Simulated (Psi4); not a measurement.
**HF/STO-3G run of CH3F3Si (methyltrifluorosilane)**

What is the vertical ionisation energy of CH3F3Si (methyltrifluorosilane) at HF/STO-3G? 

The results are computed with Psi4 1.11.

2 further runs of the same task are left out: 2 set aside as unsound or not needed.

### Step 1. Starting point

CH3F3Si: 8 atoms, total charge 0, spin state singlet. SMILES: `C[Si](F)(F)F`. Geometry: relaxed at PBE0-D4/def2-TZVP.

Bond lengths: C1–Si2 1.828 Å, Si2–F3 1.579 Å, Si2–F4 1.579 Å, Si2–F5 1.579 Å, C1–H6 1.092 Å, C1–H7 1.092 Å, C1–H8 1.092 Å. Some angles: C1–Si2–F3 111.8°, C1–Si2–F4 111.8°, C1–Si2–F5 111.8°, F3–Si2–F4 107.1°, F3–Si2–F5 107.1°, F4–Si2–F5 107.1°, Si2–C1–H6 110.5°, Si2–C1–H7 110.5°, Si2–C1–H8 110.5°, H6–C1–H7 108.4°.

### Step 2. Energy and forces at HF/STO-3G

Input file job.py:

```python
import psi4

psi4.set_memory('1600 MB')
psi4.set_num_threads(1)
psi4.set_output_file('output.dat', False)

m = psi4.geometry("""
0 1
C     -1.52179645    -0.34525296     0.99021649
Si     1.32809952     0.26739625    -0.86247100
F      3.72918553    -1.03405814     0.33863892
F      1.07601006    -0.76155963    -3.65170676
F      1.91618229     3.18607825    -1.05408923
H     -1.89388352    -2.37198423     1.09509629
H     -1.30447794     0.37775625     2.91036720
H     -3.15546468     0.57390982     0.12831240
units au
symmetry c1
no_reorient
no_com
""")

psi4.set_options({
    'basis': 'STO-3G',
    'puream': True,
    'e_convergence': 1e-09,
    'd_convergence': 1e-08,
    'scf_type': 'pk',
})

e_tot, wfn = psi4.gradient("hf", molecule=m, return_wfn=True)
psi4.oeprop(wfn, "QUADRUPOLE", "LOWDIN_CHARGES", "DIPOLE", title="HF")
print('gradient / Eh bohr^-1')
print(e_tot.np.round(6))
print(f'energy = {wfn.energy():.10f} Eh')
for k, v in sorted(psi4.core.scalar_variables().items()):
    print(f'{k:45s} {v:18.10f}')
```

The run is started by

```bash
$ python job.py
```

output.dat:

```text
[...]
  Running in c1 symmetry.
[...]
  Nuclear repulsion =  263.834403678802005
[...]
  Multiplicity = 1
[...]
  Nalpha       = 25
  Nbeta        = 25
[...]
    Number of basis functions: 32
[...]
   @RHF iter   1:  -618.84336125758034   -2.57340e+00   1.09537e-02 DIIS/ADIIS
[...]
   @RHF iter  10:  -618.95980728950485   -9.09495e-13   1.72685e-09 DIIS
[...]
    Orbital Energies [Eh]
    ---------------------
    Doubly Occupied:
       1A    -68.106222     2A    -25.836871     3A    -25.836622
       4A    -25.836601     5A    -11.010665     6A     -6.082890
       7A     -4.109436     8A     -4.109435     9A     -4.108042
      10A     -1.485724    11A     -1.446957    12A     -1.446932
      13A     -0.929638    14A     -0.646192    15A     -0.561924
      16A     -0.561903    17A     -0.547394    18A     -0.513398
      19A     -0.513384    20A     -0.450279    21A     -0.450265
      22A     -0.438900    23A     -0.423022    24A     -0.423012
      25A     -0.384106
[...]
  @RHF Final Energy:  -618.95980728950485
   => Energetics <=
    Nuclear Repulsion Energy =            263.8344036788020048
    One-Electron Energy =               -1393.0687946531240868
    Two-Electron Energy =                 510.2745836848174008
    Total Energy =                       -618.9598072895048517
[...]
  -Total Gradient:
     Atom            X                  Y                   Z
    ------   -----------------  -----------------  -----------------
       1        0.010106812341     0.002218409924    -0.006641070995
       2        0.005369393290     0.001203778398    -0.003434162006
       3       -0.011800265786     0.006248089999    -0.005683749533
       4        0.001015070817     0.004913821314     0.013580654622
       5       -0.003047495353    -0.014181244489     0.001056799757
       6        0.000561682306    -0.009675455099    -0.001041047853
       7        0.003538636384     0.004145119292     0.008064911589
       8       -0.005743833999     0.005127480662    -0.005902335583
[...]
 Multipole Moments:
 ------------------------------------------------------------------------------------
     Multipole            Electronic (a.u.)      Nuclear  (a.u.)        Total (a.u.)
 ------------------------------------------------------------------------------------
 L = 1.  Multiply by 2.5417464519 to convert [e a0] to [Debye]
 Dipole X            :        -64.0901663           63.6011894           -0.4889769
 Dipole Y            :        -12.8708997           12.7658559           -0.1050438
 Dipole Z            :         41.6220163          -41.3039328            0.3180835
 Magnitude           :                                                    0.5927139
 L = 2.  Multiply by 1.3450342976 to convert [e a0^2] to [Debye ang]
 Quadrupole XX       :       -246.7487957          222.4618705          -24.2869252
 Quadrupole XY       :        -23.2330263           23.1779632           -0.0550631
[...]
```

The script printed:

```text
gradient / Eh bohr^-1
[[ 0.010107  0.002218 -0.006641]
 [ 0.005369  0.001204 -0.003434]
 [-0.0118    0.006248 -0.005684]
 [ 0.001015  0.004914  0.013581]
 [-0.003047 -0.014181  0.001057]
 [ 0.000562 -0.009675 -0.001041]
 [ 0.003539  0.004145  0.008065]
 [-0.005744  0.005127 -0.005902]]
energy = -618.9598072895 Eh
CURRENT ENERGY                                   -618.9598072895
CURRENT REFERENCE ENERGY                         -618.9598072895
DD SOLVATION ENERGY                                 0.0000000000
HF KINETIC ENERGY                                 612.7574917371
HF POTENTIAL ENERGY                             -1231.7172990266
HF TOTAL ENERGY                                  -618.9598072895
HF VIRIAL RATIO                                     2.0101219742
NUCLEAR REPULSION ENERGY                          263.8344036788
ONE-ELECTRON ENERGY                             -1393.0687946531
PCM POLARIZATION ENERGY                             0.0000000000
PE ENERGY                                           0.0000000000
SCF ITERATION ENERGY                             -618.9598072895
SCF ITERATIONS                                     10.0000000000
SCF TOTAL ENERGY                                 -618.9598072895
TWO-ELECTRON ENERGY                               510.2745836848
```

Run time: 1.8 s. Hardware: 1 thread of Intel Xeon Platinum 8488C (Sapphire Rapids), shared host; peak memory 0.18 GiB.

### Step 3. The doublet cation

Input file input.json:

```json
{
  "schema_name": "qcschema_input",
  "schema_version": 1,
  "molecule": {
    "schema_name": "qcschema_molecule",
    "schema_version": 2,
    "symbols": ["C", "Si", "F", "F", "F", "H", "H", "H"],
    "geometry": [-1.52179645, -0.34525296, 0.99021649, 1.32809952, 0.26739625, -0.862471, 3.72918553, -1.03405814, 0.33863892, 1.07601006, -0.76155963, -3.65170676, 1.91618229, 3.18607825, -1.05408923, -1.89388352, -2.37198423, 1.09509629, -1.30447794, 0.37775625, 2.9103672, -3.15546468, 0.57390982, 0.1283124],
    "molecular_charge": 1,
    "molecular_multiplicity": 2,
    "fix_symmetry": "c1"
  },
  "driver": "gradient",
  "model": {
    "method": "scf",
    "basis": "STO-3G"
  },
  "keywords": {
    "reference": "uhf",
    "puream": true,
    "e_convergence": 1e-09,
    "d_convergence": 1e-08,
    "scf_type": "pk",
    "maxiter": 200
  }
}
```

The run is started by

```bash
$ psi4 --qcschema input.json -n 1 --memory 1600MB
```

stdout, shortened:

```text
[...]
  Running in c1 symmetry.
[...]
  Nuclear repulsion =  263.834403678802005
[...]
  Multiplicity = 2
[...]
  Nalpha       = 25
  Nbeta        = 24
[...]
    Number of basis functions: 32
[...]
   @UHF iter   1:  -618.38623118344287   -2.11627e+00   1.51371e-02 ADIIS/DIIS
[...]
   @UHF iter  20:  -618.60332629053460    0.00000e+00   7.87753e-09 DIIS
[...]
   @S^2 Observed:                7.920955224E-01
[...]
  @UHF Final Energy:  -618.60332629053460
   => Energetics <=
    Nuclear Repulsion Energy =            263.8344036788020048
    One-Electron Energy =               -1377.3798854882809337
    Two-Electron Energy =                 494.9421555189443893
    Total Energy =                       -618.6033262905345964
  UHF NO Occupations:
  HONO-2 :   23  A 1.9951968
  HONO-1 :   24  A 1.9891804
[...]
 Multipole Moments:
 ------------------------------------------------------------------------------------
     Multipole            Electronic (a.u.)      Nuclear  (a.u.)        Total (a.u.)
 ------------------------------------------------------------------------------------
 L = 1.  Multiply by 2.5417464519 to convert [e a0] to [Debye]
 Dipole X            :          5.0324529           -6.4951306           -1.4626777
 Dipole Y            :          1.0823575           -1.3962588           -0.3139013
 Dipole Z            :         -3.2705301            4.2228542            0.9523241
 Magnitude           :                                                    1.7733813
[...]
  -Total Gradient:
     Atom            X                  Y                   Z
    ------   -----------------  -----------------  -----------------
       1        0.092061052444     0.019813951893    -0.059964208784
       2       -0.071801400654    -0.015329782804     0.046874702891
       3       -0.002835711313     0.008480211904    -0.011993465500
       4        0.010415164502     0.007071564915     0.007888144368
       5        0.006227960044    -0.012670249005    -0.005018504395
       6       -0.012188753968     0.004408648917     0.008431952868
       7       -0.014287659932    -0.005526404491     0.001851556760
       8       -0.007590651124    -0.006247941328     0.011929821792
[...]
```

The result, in JSON:

```text
{
 "driver": "gradient",
 "model": {
  "method": "scf",
  "basis": "STO-3G"
 },
 "success": true,
 "return_result": [0.09206105244410623, 0.019813951893359827, -0.05996420878371281, -0.0718014006539198, -0.01532978280359188, 0.046874702890570955, -0.0028357113128799627, 0.008480211904353635, -0.011993465499726269, 0.010415164501884809, 0.00707156491461465, 0.007888144367959343, 0.006227960043727963, -0.012670249005136913, -0.005018504394859315, -0.01218875396767101, 0.004408648916701008, 0.008431952868023708, -0.014287659932138878, -0.005526404491284248, 0.0018515567598529903, -0.007590651123909442, -0.00624794132785203, 0.011929821792294473],
 "properties": {
  "calcinfo_nbasis": 32,
  "calcinfo_nmo": 32,
  "calcinfo_nalpha": 25,
  "calcinfo_nbeta": 24,
  "calcinfo_natom": 8,
  "nuclear_repulsion_energy": 263.834403678802,
  "return_energy": -618.6033262905346,
  "return_gradient": [0.09206105244410623, 0.019813951893359827, -0.05996420878371281, -0.0718014006539198, -0.01532978280359188, 0.046874702890570955, -0.0028357113128799627, 0.008480211904353635, -0.011993465499726269, 0.010415164501884809, 0.00707156491461465, 0.007888144367959343, 0.006227960043727963, -0.012670249005136913, -0.005018504394859315, -0.01218875396767101, 0.004408648916701008, 0.008431952868023708, -0.014287659932138878, -0.005526404491284248, 0.0018515567598529903, -0.007590651123909442, -0.00624794132785203, 0.011929821792294473],
  "scf_one_electron_energy": -1377.379885488281,
  "scf_two_electron_energy": 494.9421555189444,
  "scf_dipole_moment": [-1.462677656104943, -0.31390127244072974, 0.9523240828629085],
  "scf_total_energy": -618.6033262905346,
  "scf_total_gradient": [0.09206105244410623, 0.019813951893359827, -0.05996420878371281, -0.0718014006539198, -0.01532978280359188, 0.046874702890570955, -0.0028357113128799627, 0.008480211904353635, -0.011993465499726269, 0.010415164501884809, 0.00707156491461465, 0.007888144367959343, 0.006227960043727963, -0.012670249005136913, -0.005018504394859315, -0.01218875396767101, 0.004408648916701008, 0.008431952868023708, -0.014287659932138878, -0.005526404491284248, 0.0018515567598529903, -0.007590651123909442, -0.00624794132785203, 0.011929821792294473],
  "scf_iterations": 20
 }
}
```

Wall time 1.8 s (1 thread of Intel Xeon Platinum 8488C (Sapphire Rapids), shared host); peak memory 0.18 GiB.

### Step 4. Summary of results

At HF/STO-3G:

| quantity | value |
| --- | --- |
| singlet CH3F3Si: total energy | -618.95981 Eh |
| singlet CH3F3Si: dipole moment | 1.51 D |
| singlet CH3F3Si: HOMO energy | -10.45 eV |
| singlet CH3F3Si: LUMO energy | 12.94 eV |
| singlet CH3F3Si: HOMO–LUMO gap | 23.39 eV |
| singlet CH3F3Si: largest force on an atom | 0.748 eV/Å |
| doublet cation: total energy | -618.60333 Eh |
| doublet cation: HOMO energy (highest over α and β) | -17.80 eV |
| doublet cation: LUMO energy (lowest over α and β) | -8.92 eV |
| doublet cation: ⟨S²⟩ | 0.792 |
| doublet cation: largest force on an atom | 5.741 eV/Å |
| vertical ionisation energy (to the doublet cation) | 9.700 eV |

**Reading.** The vertical ionisation energy comes to 9.70 eV (224 kcal/mol). The largest force (singlet CH3F3Si) is 0.75 eV/Å: the shape isn't a stationary point for this species at this level. −ε(HOMO) before ionisation, 10.45 eV, is 0.75 eV above this ionisation energy. In a minimal basis such a difference can be off by several eV, whatever the method.
